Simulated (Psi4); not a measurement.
# AgCl (silver chloride) at revPBE/def2-TZVPP (core potential)

What is the vertical ionisation energy of AgCl (silver chloride) at revPBE/def2-TZVPP (core potential)? 

The calculation is run with Psi4 1.11.

2 further runs of the same task are left out: 2 that didn't finish.

## (1) The system as given

AgCl: 2 atoms, total charge 0, spin state singlet. As SMILES, `[Cl][Ag]`. The coordinates come from a PBE0-D4/def2-TZVP relaxation.

Bond lengths: Cl1–Ag2 2.286 Å.

## (2) Energy and gradient at revPBE/def2-TZVPP (core potential)

File run.py:

```python
import psi4

psi4.set_memory('1600 MB')
psi4.set_num_threads(1)
psi4.set_output_file('run.log', False)

m = psi4.geometry("""
0 1
Cl     0.987600    -0.377500     0.491000
Ag    -0.958100     0.317400    -0.487000
symmetry c1
no_reorient
no_com
""")

psi4.set_options({
    'basis': 'def2-TZVPP',
    'puream': True,
    'e_convergence': 1e-09,
    'd_convergence': 1e-08,
    'scf_type': 'pk',
    'dft_radial_points': 99,
    'dft_spherical_points': 590,
})

energy_value, wavefunction = psi4.gradient("revpbe", molecule=m, return_wfn=True)
psi4.oeprop(wavefunction, "QUADRUPOLE", "WIBERG_LOWDIN_INDICES", "LOWDIN_CHARGES", title="REVPBE")
print('gradient / Eh bohr^-1')
print(energy_value.np.round(6))
print(f'energy = {wavefunction.energy():.10f} Eh')
for k, v in sorted(psi4.core.scalar_variables().items()):
    print(f'{k:45s} {v:18.10f}')
```

Command:

```sh
$ python run.py
```

run.log:

```text
[...]
    !!!  WARNING: ECP capability is in beta. Please check occupations closely.  !!!
[...]
  Running in c1 symmetry.
[...]
  Nuclear repulsion =   74.774855593953035
[...]
  Multiplicity = 1
[...]
  Nalpha       = 18
  Nbeta        = 18
[...]
    Number of basis functions: 98
[...]
   @RKS iter   1:  -607.09196248684464   -2.35902e-01   5.19800e-03 ADIIS/DIIS
[...]
   @RKS iter  12:  -607.20927986911920   -1.47793e-12   8.65590e-09 DIIS
[...]
    Orbital Energies [Eh]
    ---------------------
    Doubly Occupied:
       1A   -100.626487     2A     -9.126557     3A     -6.942191
       4A     -6.935278     5A     -6.935278     6A     -3.602285
       7A     -2.236252     8A     -2.231048     9A     -2.231048
      10A     -0.683579    11A     -0.346830    12A     -0.319269
      13A     -0.319269    14A     -0.304091    15A     -0.304091
      16A     -0.249953    17A     -0.230174    18A     -0.230174
[...]
  @RKS Final Energy:  -607.20927986911920
   => Energetics <=
    Nuclear Repulsion Energy =             74.7748555939530348
    One-Electron Energy =               -1046.2635396313003184
    Two-Electron Energy =                 406.6625962732072708
    DFT Exchange-Correlation Energy =     -42.3831921049791234
    Empirical Dispersion Energy =           0.0000000000000000
    VV10 Nonlocal Energy =                  0.0000000000000000
    Total Energy =                       -607.2092798691192002
[...]
  -Total Gradient:
     Atom            X                  Y                   Z
    ------   -----------------  -----------------  -----------------
       1       -0.002515294275     0.000898328361    -0.001264304370
       2        0.002516711493    -0.000898834508     0.001265016723
[...]
 Multipole Moments:
 ------------------------------------------------------------------------------------
     Multipole            Electronic (a.u.)      Nuclear  (a.u.)        Total (a.u.)
 ------------------------------------------------------------------------------------
 L = 1.  Multiply by 2.5417464519 to convert [e a0] to [Debye]
 Dipole X            :          1.0195820           -2.6733955           -1.6538135
 Dipole Y            :          1.3217888           -0.7311350            0.5906538
 Dipole Z            :          0.8808077           -1.7120919           -0.8312842
 Magnitude           :                                                    1.9429371
 L = 2.  Multiply by 1.3450342976 to convert [e a0^2] to [Debye ang]
 Quadrupole XX       :       -142.6312843          121.4953765          -21.1359078
 Quadrupole XY       :         42.4083486          -43.2664532           -0.8581046
[...]
```

Standard output:

```text
gradient / Eh bohr^-1
[[-0.002515  0.000898 -0.001264]
 [ 0.002517 -0.000899  0.001265]]
energy = -607.2092798691 Eh
CURRENT ENERGY                                   -607.2092798691
CURRENT REFERENCE ENERGY                         -607.2092798691
DD SOLVATION ENERGY                                 0.0000000000
DFT FUNCTIONAL TOTAL ENERGY                      -607.2092798691
DFT TOTAL ENERGY                                 -607.2092798691
DFT VV10 ENERGY                                     0.0000000000
DFT XC ENERGY                                     -42.3831921050
GRID ELECTRONS ALPHA                               17.9999999854
GRID ELECTRONS BETA                                17.9999999854
GRID ELECTRONS TOTAL                               35.9999999709
NUCLEAR REPULSION ENERGY                           74.7748555940
ONE-ELECTRON ENERGY                             -1046.2635396313
PCM POLARIZATION ENERGY                             0.0000000000
PE ENERGY                                           0.0000000000
SCF ITERATION ENERGY                             -607.2092798691
SCF ITERATIONS                                     12.0000000000
SCF TOTAL ENERGY                                 -607.2092798691
TWO-ELECTRON ENERGY                               406.6625962732
XC GRID RADIAL POINTS                              99.0000000000
XC GRID SPHERICAL POINTS                          590.0000000000
XC GRID TOTAL POINTS                           109746.0000000000
```

Run time: 14 s. Hardware: 1 thread of Intel Xeon Platinum 8375C at 2.90GHz (Ice Lake), shared host; peak memory 0.65 GiB.

## (3) The doublet cation: the energy at U-revPBE/def2-TZVPP (core potential)

File job.dat:

```
memory 1600 mb

molecule {
  1 2
  Cl     0.987600    -0.377500     0.491000
  Ag    -0.958100     0.317400    -0.487000
  units angstrom
  symmetry c1
  no_reorient
  no_com
}

set basis def2-TZVPP
set reference uks
set puream true
set e_convergence 1e-09
set d_convergence 1e-08
set scf_type pk
set dft_radial_points 99
set dft_spherical_points 590
set maxiter 100

e = energy("revpbe")
```

Command:

```sh
$ psi4 -i job.dat -o job.out -n 1
```

job.out:

```text
[...]
    !!!  WARNING: ECP capability is in beta. Please check occupations closely.  !!!
[...]
  Running in c1 symmetry.
[...]
  Nuclear repulsion =   74.774855593953035
[...]
  Multiplicity = 2
[...]
  Nalpha       = 18
  Nbeta        = 17
[...]
    Number of basis functions: 98
[...]
   @UKS iter   1:  -606.55330387113327    3.02757e-01   7.58343e-03 ADIIS/DIIS
[...]
   @UKS iter  15:  -606.84389851170386   -1.70530e-12   6.31836e-09 DIIS
[...]
   @S^2 Observed:                7.532004080E-01
[...]
    Orbital Energies [Eh]
    ---------------------
    Alpha Occupied:
       1A   -100.968542     2A     -9.464878     3A     -7.288927
       4A     -7.274360     5A     -7.268967     6A     -3.870955
       7A     -2.507018     8A     -2.503789     9A     -2.492705
      10A     -1.012333    11A     -0.628361    12A     -0.610832
      13A     -0.586130    14A     -0.564759    15A     -0.564659
      16A     -0.555886    17A     -0.522150    18A     -0.521214
    Alpha Virtual:
      19A     -0.364034    20A     -0.217691    21A     -0.211838
      22A     -0.162052    23A     -0.100846    24A     -0.025764
      25A     -0.018622    26A     -0.010154    27A      0.070453
[...]
  @UKS Final Energy:  -606.84389851170386
   => Energetics <=
    Nuclear Repulsion Energy =             74.7748555939530348
    One-Electron Energy =               -1035.7292038126247462
    Two-Electron Energy =                 396.2077589157296416
    DFT Exchange-Correlation Energy =     -42.0973092087617928
    Empirical Dispersion Energy =           0.0000000000000000
    VV10 Nonlocal Energy =                  0.0000000000000000
    Total Energy =                       -606.8438985117038555
[...]
 Multipole Moments:
 ------------------------------------------------------------------------------------
     Multipole            Electronic (a.u.)      Nuclear  (a.u.)        Total (a.u.)
 ------------------------------------------------------------------------------------
 L = 1.  Multiply by 2.5417464519 to convert [e a0] to [Debye]
 Dipole X            :          1.3965225           -2.6733955           -1.2768731
 Dipole Y            :          1.1403345           -0.7311350            0.4091995
 Dipole Z            :          1.0600451           -1.7120919           -0.6520467
 Magnitude           :                                                    1.4909775
[...]
```

Wall time 10 s (1 thread of Intel Xeon Platinum 8375C at 2.90GHz (Ice Lake), shared host); peak memory 0.65 GiB.

## (4) Results

Level: revPBE/def2-TZVPP (core potential).

| quantity | value |
| --- | --- |
| singlet AgCl: total energy | -607.20928 Eh |
| singlet AgCl: dipole moment | 4.94 D |
| singlet AgCl: HOMO energy | -6.26 eV |
| singlet AgCl: LUMO energy | -3.95 eV |
| singlet AgCl: HOMO–LUMO gap | 2.31 eV |
| singlet AgCl: largest force on an atom | 0.152 eV/Å |
| doublet cation: total energy | -606.84390 Eh |
| doublet cation: HOMO energy (highest over α and β) | -13.92 eV |
| doublet cation: LUMO energy (lowest over α and β) | -13.65 eV |
| doublet cation: ⟨S²⟩ | 0.753 |
| vertical ionisation energy (to the doublet cation) | 9.943 eV |

In words: The vertical ionisation energy comes to 9.94 eV (229 kcal/mol). −ε(HOMO) before ionisation, 6.26 eV, is 3.68 eV below this ionisation energy.
